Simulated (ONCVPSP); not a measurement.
# Pseudopotential generation for Cr: ONCV, PBE

Do these settings give a usable potential? It is generated, then checked for transferability, scattering, ghosts and hardness.

The numbers are computed with ONCVPSP 4.0.1 (PBE, scalar-relativistic, spin-unpolarised reference atom).

## Step 1: The design

The settings as typed:

| Quantity | Value |
| --- | --- |
| element | chromium (Cr, Z = 24) |
| type | optimised norm-conserving Vanderbilt (ONCV) |
| frozen core | [Ar] |
| valence charge | 6 |
| reference configuration | 3d5 4s0.5 4p0.5 |
| partial waves | 4s: rc 2.60 bohr, ncon 4, nbas 8, qcut 2.3 1/bohr, 3 projectors, debl 3.6 Ha; 4p: rc 2.70 bohr, ncon 4, nbas 7, qcut 3 1/bohr, 2 projectors, debl 3 Ha; 3d: rc 1.70 bohr, ncon 5, nbas 10, qcut 8 1/bohr, 1 projector |
| local potential | polynomial inside 1.55 bohr (lpopt 1, dvloc0 -1 Ha) |
| core correction | Teter function, fcfact 3.75, rcfact 1.15 |

The nodes and maxima of the atom's own shells, from an earlier all-electron run, set the scale for the radii.

All-electron outer shells of the reference configuration (PBE, scalar-relativistic, ld1.x):

```csv
shell,level (eV),outermost node (bohr),outermost maximum (bohr)
3s,-74.72,0.36,0.78
3p,-46.18,0.33,0.80
4s,-4.51,1.12,2.71
3d,-3.62,–,0.84
4p,-1.39,1.25,3.85
```

## Step 2: The generation run

Cr.dat

```
# ATOM AND REFERENCE CONFIGURATION
# atsym  z   nc   nv     iexc    psfile
  Cr 24.00    5    3        4      upf
#
#   n    l    f
    1    0    2.00
    2    0    2.00
    2    1    6.00
    3    0    2.00
    3    1    6.00
    3    2    5.00
    4    0    0.50
    4    1    0.50
#
# PSEUDOPOTENTIAL AND OPTIMIZATION
# lmax
    2
#
#   l,   rc,      ep,       ncon, nbas, qcut
    0    2.60    0.00    4    8    2.30
    1    2.70    0.00    4    7    3.00
    2    1.70    0.00    5   10    8.00
#
# LOCAL POTENTIAL
# lloc, lpopt,  rc(5),   dvloc0
    4    1    1.55   -1.00
#
# VANDERBILT-KLEINMAN-BYLANDER PROJECTORs
# l, nproj, debl
    0    3    3.60
    1    2    3.00
    2    1    0.80
#
# MODEL CORE CHARGE
# icmod, fcfact, rcfact
    3    3.75    1.15
#
# LOG DERIVATIVE ANALYSIS
# epsh1, epsh2, depsh
   -2.00    5.00    0.02
#
# OUTPUT GRID
# rlmax, drl
    6.00    0.01
#
# TEST CONFIGURATIONS
# ncnf
    4
# nvcnf
#   n    l    f
    3
    3    2    5.00
    4    0    1.00
    4    1    0.00
#
    3
    3    2    5.00
    4    0    0.00
    4    1    0.00
#
    3
    3    2    4.00
    4    0    0.00
    4    1    0.00
#
    3
    3    2    4.00
    4    0    1.00
    4    1    0.00
#
```

The run is started by

```console
$ oncvpsp.x < Cr.dat > Cr.out
```

What the program wrote to Cr.out (without the consistency checks and plot data):

```text
ONCVPSP  (Optimized Norm-Conservinng Vanderbilt PSeudopotential)
scalar-relativistic version 4.0.1

#   n    l    f        energy (Ha)
    1    0    2.00    -2.1614832E+02
    2    0    2.00    -2.4541562E+01
    2    1    6.00    -2.0629870E+01
    3    0    2.00    -2.7457760E+00
    3    1    6.00    -1.6969816E+00
    3    2    5.00    -1.3313068E-01
    4    0    0.50    -1.6576767E-01
    4    1    0.50    -5.0940996E-02

Reference configufation results
  iterations    32
  all-electron total energy (Ha)   -1.05047157D+03

Begin loop to  construct optimized pseudo wave functions
and semi-local pseudopoentials for all angular momenta

   Wellstate for l =  0  n =  7
     eigenvalue =   3.4342
     asymptotic potential =   3.9342
     half-point radius =  4.4675

   Wellstate for l =  0  n =  9
     eigenvalue =   7.0342
     asymptotic potential =   7.5342
     half-point radius =  4.5393

Calculating optimized projector #   1

 for l=   0

    Fraction of norm inside rc  0.307526
    Optimizing pswf for qcut=   2.30 a_B^-1,  ecut=   2.64 Ha
    Residual kinetic energy error=  1.79D-03 Ha

    Energy error per electron        Cutoff
         Ha          eV             Ha
         0.01000     0.27211        1.51
         0.00100     0.02721        3.12
         0.00010     0.00272       20.75
         0.00001     0.00027       25.85

Calculating optimized projector #   2

 for l=   0

    Fraction of norm inside rc  0.168981
    Optimizing pswf for qcut=   2.30 a_B^-1,  ecut=   2.64 Ha
    Residual kinetic energy error=  3.45D-01 Ha

    Energy error per electron        Cutoff
         Ha          eV             Ha
         0.01000     0.27211       17.85
         0.00100     0.02721       32.83
         0.00010     0.00272       37.87
         0.00001     0.00027       48.68

Calculating optimized projector #   3

 for l=   0

    Fraction of norm inside rc  0.103735
    Optimizing pswf for qcut=   2.30 a_B^-1,  ecut=   2.64 Ha
    Residual kinetic energy error=  1.24D+00 Ha

    Energy error per electron        Cutoff
         Ha          eV             Ha
         0.01000     0.27211       14.60
         0.00100     0.02721       29.75
         0.00010     0.00272       45.81
         0.00001     0.00027       59.47

   Wellstate for l =  1  n =  7
     eigenvalue =   2.9491
     asymptotic potential =   3.4491
     half-point radius =  4.9802

Calculating optimized projector #   1

 for l=   1

    Fraction of norm inside rc  0.110022
    Optimizing pswf for qcut=   2.99 a_B^-1,  ecut=   4.48 Ha
    Residual kinetic energy error=  9.90D-06 Ha

    Energy error per electron        Cutoff
         Ha          eV             Ha
         0.01000     0.27211        0.47
         0.00100     0.02721        1.05
         0.00010     0.00272        3.29
         0.00001     0.00027        4.47

Calculating optimized projector #   2

 for l=   1

    Fraction of norm inside rc  0.158249
    Optimizing pswf for qcut=   2.99 a_B^-1,  ecut=   4.48 Ha
    Residual kinetic energy error=  6.38D-02 Ha

    Energy error per electron        Cutoff
         Ha          eV             Ha
         0.01000     0.27211        6.19
         0.00100     0.02721       16.40
         0.00010     0.00272       24.08
         0.00001     0.00027       27.36

Calculating optimized projector #   1

 for l=   2

    Fraction of norm inside rc  0.698164
    Optimizing pswf for qcut=   7.99 a_B^-1,  ecut=  31.90 Ha
    Residual kinetic energy error=  3.78D-04 Ha

    Energy error per electron        Cutoff
         Ha          eV             Ha
         0.01000     0.27211       24.92
         0.00100     0.02721       29.78
         0.00010     0.00272       78.81
         0.00001     0.00027      131.71

Construct Vanderbilt / Kleinmman-Bylander projectors

B matrix Hermiticity error, ll=   0
   1   2    7.3138E-05
   1   3    8.3332E-05
   2   3   -1.5961E-04

  Orthonormal projector coefficients  8.4379E+00  5.6288E+00  1.1483E+00

B matrix Hermiticity error, ll=   1
   1   2    3.9158E-05

  Orthonormal projector coefficients  3.4423E+00  4.4099E-01

Model core correction analysis
  based on d2Exc/dn_idn_j

d2excae - all-electron derivatives

   -2.175932D-02   -1.036420D-02   -4.902590D-03
   -1.036093D-02   -3.413317D-02   -2.585881D-02
   -4.897315D-03   -2.585089D-02   -3.229411D-02

d2excps - pseudofunction derivatives with no core correction

   -4.376514D-02   -1.201471D-02   -5.233305D-03
   -1.200804D-02   -3.642788D-02   -2.680493D-02
   -5.227489D-03   -2.680086D-02   -3.274388D-02

rms 2nd derivative error    7.432492E-03

rmatch, rhocmatch    1.5395    0.8546

Teter function model core charge with specified parameters

d2excps - pseudofunction derivatives with core correction

   -3.742356D-02   -1.160463D-02   -5.166239D-03
   -1.159939D-02   -3.583893D-02   -2.660836D-02
   -5.160483D-03   -2.660319D-02   -3.267182D-02

rms 2nd derivative error    5.299475E-03

Pseudoatom total energy   -9.580607

Diagnostic tests using Vanderbilt-Kleinman-Bylander pseudopotentials
  1 or more projectors used as specified by nproj input data

   l    rcore       rmatch      e in        delta e   norm test  slope test

   0   2.6061352   2.6852631  -0.1657677  -0.0000003   1.0000069   0.9999633
   0   2.6061352   2.6852631   3.4342323   0.0000436   1.0001456   1.0001456
   0   2.6061352   2.6852631   7.0342323   0.0001526   0.9999668   0.9999668

   1   2.7013746   2.7833942  -0.0509410   0.0000002   1.0000057   1.0000040
   1   2.7013746   2.7833942   2.9490590   0.0000409   1.0001281   1.0001281

   2   1.7042775   1.7560230  -0.1331307  -0.0000004   1.0000003   1.0000040

 Testing for bound ghosts
   n   l    E NL Schr. Eq   E Basis Diag.   E Cutoff

   1   0       -0.165768       -0.161615     51.06

   2   1       -0.050941       -0.031323     30.11

   3   2       -0.133131       -0.128079    152.55

 Testing for highly-localized positive-energy ghosts
       l    <radius>/rc     E Basis Diag.   E Cutoff

       0        0.227294        6.637319     51.06  WARNING - GHOST(+)

       1        0.668650        3.955232     30.11  WARNING - GHOST(+)

Test configuration 0

   n   l     f        eae           eps        diff
   1   0  2.0000 -216.14831709
   2   0  2.0000  -24.54156236
   2   1  6.0000  -20.62986970
   3   0  2.0000   -2.74577603
   3   1  6.0000   -1.69698163
   3   2  5.0000   -0.13313068   -0.13313107   -3.86D-07
   4   0  0.5000   -0.16576767   -0.16576797   -2.95D-07
   4   1  0.5000   -0.05094100   -0.05094076    2.35D-07

    Total energies and differences
      AE_ref= -1.05047157D+03  AE_tst= -1.05047157D+03  dif=  0.00D+00
      PS_ref= -9.58060710D+00  PS_tst= -9.58060710D+00  dif=  1.42D-14
      PSP excitation error= -1.42D-14

Test configuration 1

   n   l     f        eae           eps        diff
   1   0  2.0000 -216.12151506
   2   0  2.0000  -24.51717551
   2   1  6.0000  -20.60530078
   3   0  2.0000   -2.71913842
   3   1  6.0000   -1.67000899
   3   2  5.0000   -0.10706025   -0.10725764   -1.97D-04
   4   0  1.0000   -0.14726729   -0.14741811   -1.51D-04

    Total energies and differences
      AE_ref= -1.05047157D+03  AE_tst= -1.05052795D+03  dif= -5.64D-02
      PS_ref= -9.58060710D+00  PS_tst= -9.63702415D+00  dif= -5.64D-02
      PSP excitation error=  4.00D-05

Test configuration 2

   n   l     f        eae           eps        diff
   1   0  2.0000 -216.38041077
   2   0  2.0000  -24.76630002
   2   1  6.0000  -20.85527375
   3   0  2.0000   -2.97610283
   3   1  6.0000   -1.92842173
   3   2  5.0000   -0.36288425   -0.36047604    2.41D-03

    Total energies and differences
      AE_ref= -1.05047157D+03  AE_tst= -1.05027432D+03  dif=  1.97D-01
      PS_ref= -9.58060710D+00  PS_tst= -9.38369434D+00  dif=  1.97D-01
      PSP excitation error=  3.42D-04

Test configuration 3

psatom: WARNING lschvkbb convergence error n,l,iter=   2   1   5
ea(ii),et,emin,emax -6.014234E-02 -6.615657E-02 -6.615657E-02 -6.615657E-02
run_config: WARNING for fully non-local PS atom, stg. 1
 WARNING no output for configuration 4

Test configuration 4

   n   l     f        eae           eps        diff
   1   0  2.0000 -216.55787956
   2   0  2.0000  -24.96857899
   2   1  6.0000  -21.05523189
   3   0  2.0000   -3.15599180
   3   1  6.0000   -2.10189860
   3   2  4.0000   -0.50732838   -0.51328072   -5.95D-03
   4   0  1.0000   -0.41911749   -0.41811939    9.98D-04

    Total energies and differences
      AE_ref= -1.05047157D+03  AE_tst= -1.05023440D+03  dif=  2.37D-01
      PS_ref= -9.58060710D+00  PS_tst= -9.34122787D+00  dif=  2.39D-01
      PSP excitation error= -2.21D-03
```

Wall time 3.1 s (1 thread, shared host).

Partial waves on a coarse radial grid (AE all-electron, PS pseudo):

```csv
r (bohr),4p AE,4p PS,3d AE,3d PS
0.135,0.0896,0.0012,0.0886,0.0138
0.270,0.0397,0.0048,0.3198,0.0976
0.405,-0.0616,0.0109,0.5408,0.2752
0.540,-0.1325,0.0196,0.6933,0.5133
0.675,-0.1581,0.0310,0.7765,0.7378
0.810,-0.1470,0.0452,0.8050,0.8795
0.945,-0.1124,0.0622,0.7975,0.9165
1.080,-0.0650,0.0820,0.7692,0.8696
1.215,-0.0123,0.1044,0.7300,0.7818
1.350,0.0413,0.1292,0.6860,0.6999
1.485,0.0932,0.1559,0.6410,0.6422
1.620,0.1419,0.1842,0.5968,0.5968
1.755,0.1868,0.2133,0.5547,0.5547
1.890,0.2276,0.2428,0.5151,0.5151
2.025,0.2642,0.2720,0.4782,0.4782
2.160,0.2969,0.3002,0.4440,0.4440
2.295,0.3257,0.3268,0.4123,0.4123
2.430,0.3510,0.3512,0.3831,0.3831
2.565,0.3730,0.3730,0.3562,0.3562
2.700,0.3919,0.3919,0.3313,0.3313
2.835,0.4079,0.4079,0.3082,0.3082
2.970,0.4212,0.4212,0.2869,0.2869
3.105,0.4321,0.4321,0.2672,0.2672
3.240,0.4408,0.4408,0.2489,0.2489
3.375,0.4474,0.4474,0.2319,0.2319
3.510,0.4521,0.4521,0.2161,0.2161
```

Densities times 4π (e/bohr³); a dash where the program caps the true core:

```csv
r (bohr),pseudo valence,true core,model core
0.135,0.05893,–,3.146
0.405,2.316,–,2.714
0.675,5.984,21.19,2.011
0.945,4.719,9.936,1.267
1.215,2.092,3.456,0.6685
1.485,0.9634,1.085,0.2872
1.755,0.534,0.3313,0.09567
2.025,0.3182,0.1012,0.02249
2.295,0.2013,0.03122,0.002928
2.565,0.133,0.009755,5.915e-05
2.835,0.09087,0.003087,5.33e-05
3.105,0.0637,0.00099,4.787e-05
3.375,0.04551,0.0003207,5.475e-06
```

## Step 3: The configuration tests of the same run

1 test gave no usable energy difference (3d4 4s0 4p0).

Excitation and ionisation energies from 3d5 4s0.5 4p0.5, with the error of the potential.

| valence configuration | charge | ΔE all-electron (eV) | error AE − PS (meV) |
| --- | --- | --- | --- |
| 3d5 4s1 4p0 | 0 | -1.534 | +1.1 |
| 3d5 4s0 4p0 | +1 | 5.368 | +9.3 |
| 3d4 4s1 4p0 | +1 | 6.454 | -60 |

## Step 4: Logarithmic derivatives

Taken from the files of the generation run. The phase is arctan(r·R′/R) of the radial function R, unwrapped, with energies in Ha. A pole is an energy at which the radial function vanishes at the test radius. The pseudo phase is shifted by a multiple of π to meet the all-electron one at the reference energy. Levels narrower than the energy grid can be missing from the poles. The last column is the largest difference on the grid between −0.5 and +0.5 Ha.

| channel | radius (bohr) | reference (Ha) | poles AE | poles PS | window around the reference with phases within 0.05 rad (Ha) | largest difference near zero (rad) |
| --- | --- | --- | --- | --- | --- | --- |
| s | 2.64 | -0.17 | 0.93 | 0.92 | the whole range | 0.001 |
| p | 2.73 | -0.05 | -1.68, 1.24 | 1.19, 3.88 | -1.6 to 3.7 | 0.006 |
| d | 1.72 | -0.13 | 0.40 | 0.43 | below 1.0 | 0.010 |

Phases (rad) along the scan:

```csv
E (Ha),d AE,d PS,p AE,p PS
-1.98,1.153,1.158,1.313,-1.809
-1.62,1.079,1.087,-1.774,-1.843
-1.26,0.953,0.964,-1.880,-1.896
-0.90,0.686,0.704,-1.976,-1.986
-0.54,-0.033,-0.014,-2.177,-2.184
-0.18,-1.014,-1.014,-2.815,-2.817
0.18,-1.435,-1.430,-4.022,-4.025
0.54,-1.636,-1.619,-4.459,-4.466
0.90,-1.782,-1.746,-4.622,-4.631
1.26,-1.937,-1.862,-4.718,-4.729
1.62,-2.160,-1.998,-4.800,-4.814
1.98,-2.571,-2.192,-4.904,-4.923
2.34,-3.278,-2.514,-5.120,-5.151
2.70,-3.889,-3.040,-6.100,-6.137
3.06,-4.202,-3.617,-7.363,-7.366
3.42,-4.366,-3.997,-7.622,-7.645
3.78,-4.465,-4.211,-7.720,-7.795
4.14,-4.533,-4.340,-7.774,-10.085
4.50,-4.582,-4.425,-7.812,-10.845
4.86,-4.622,-4.485,-7.843,-10.912
```

## Step 5: Convergence and ghost test

From the same output: the cutoffs (Ha) at which the residual kinetic energy of the hardest occupied pseudo-wave falls to 1 and 0.1 mHa per electron are 30 Ha and 79 Ha.

The program's own ghost test: no bound ghost flagged; GHOST(+) flagged for s at 180.6 eV, p at 107.6 eV.

Cutoff (Ha) at which the first wave of each channel reaches a given error (Ha per electron):

```csv
error,s,p,d
1.0e-02,1.5,0.5,24.9
3.2e-03,2.3,0.7,27.4
1.0e-03,3.1,1.0,29.8
3.2e-04,10.4,2.5,34.0
1.0e-04,20.8,3.3,78.8
3.2e-05,23.8,3.9,120.4
1.0e-05,25.8,4.5,131.7
```

## Step 6: Summary of results

| quantity | value |
| --- | --- |
| cutoffs for 1 and 0.1 mHa per electron, occupied waves | 30 Ha and 79 Ha |
| bound ghosts | none found |
| GHOST(+) flags | s at 181 eV, p at 108 eV |
| largest test error (AE − PS) | -60 meV, for 3d4 4s1 4p0 (1 test unsolved) |
| largest phase difference near zero energy, channels read | 0.010 rad |
| rms error of d²Exc/dn², without and with the model core | 7.43 and 5.30 mHa |

By total energies transferability is fair where solved: the largest error is 60 meV on 6.5 eV, for 3d4 4s1 4p0. Of the tests 1 gave no usable energy difference, which is a warning in itself. By its cutoff, 30 Ha for the looser tolerance, it is of middling hardness. The tighter tolerance needs 79 Ha, and converged work needs a cutoff nearer that. At the looser tolerance the 3d wave is the slowest; 4s needs 3 Ha. The program's ghost test flags no bound state. Near zero energy the phases of the channels with partial waves agree within 0.010 rad. The program also flags highly localised states, GHOST(+) (s, p). These are tests on the free atom; a crystal test is still owed.
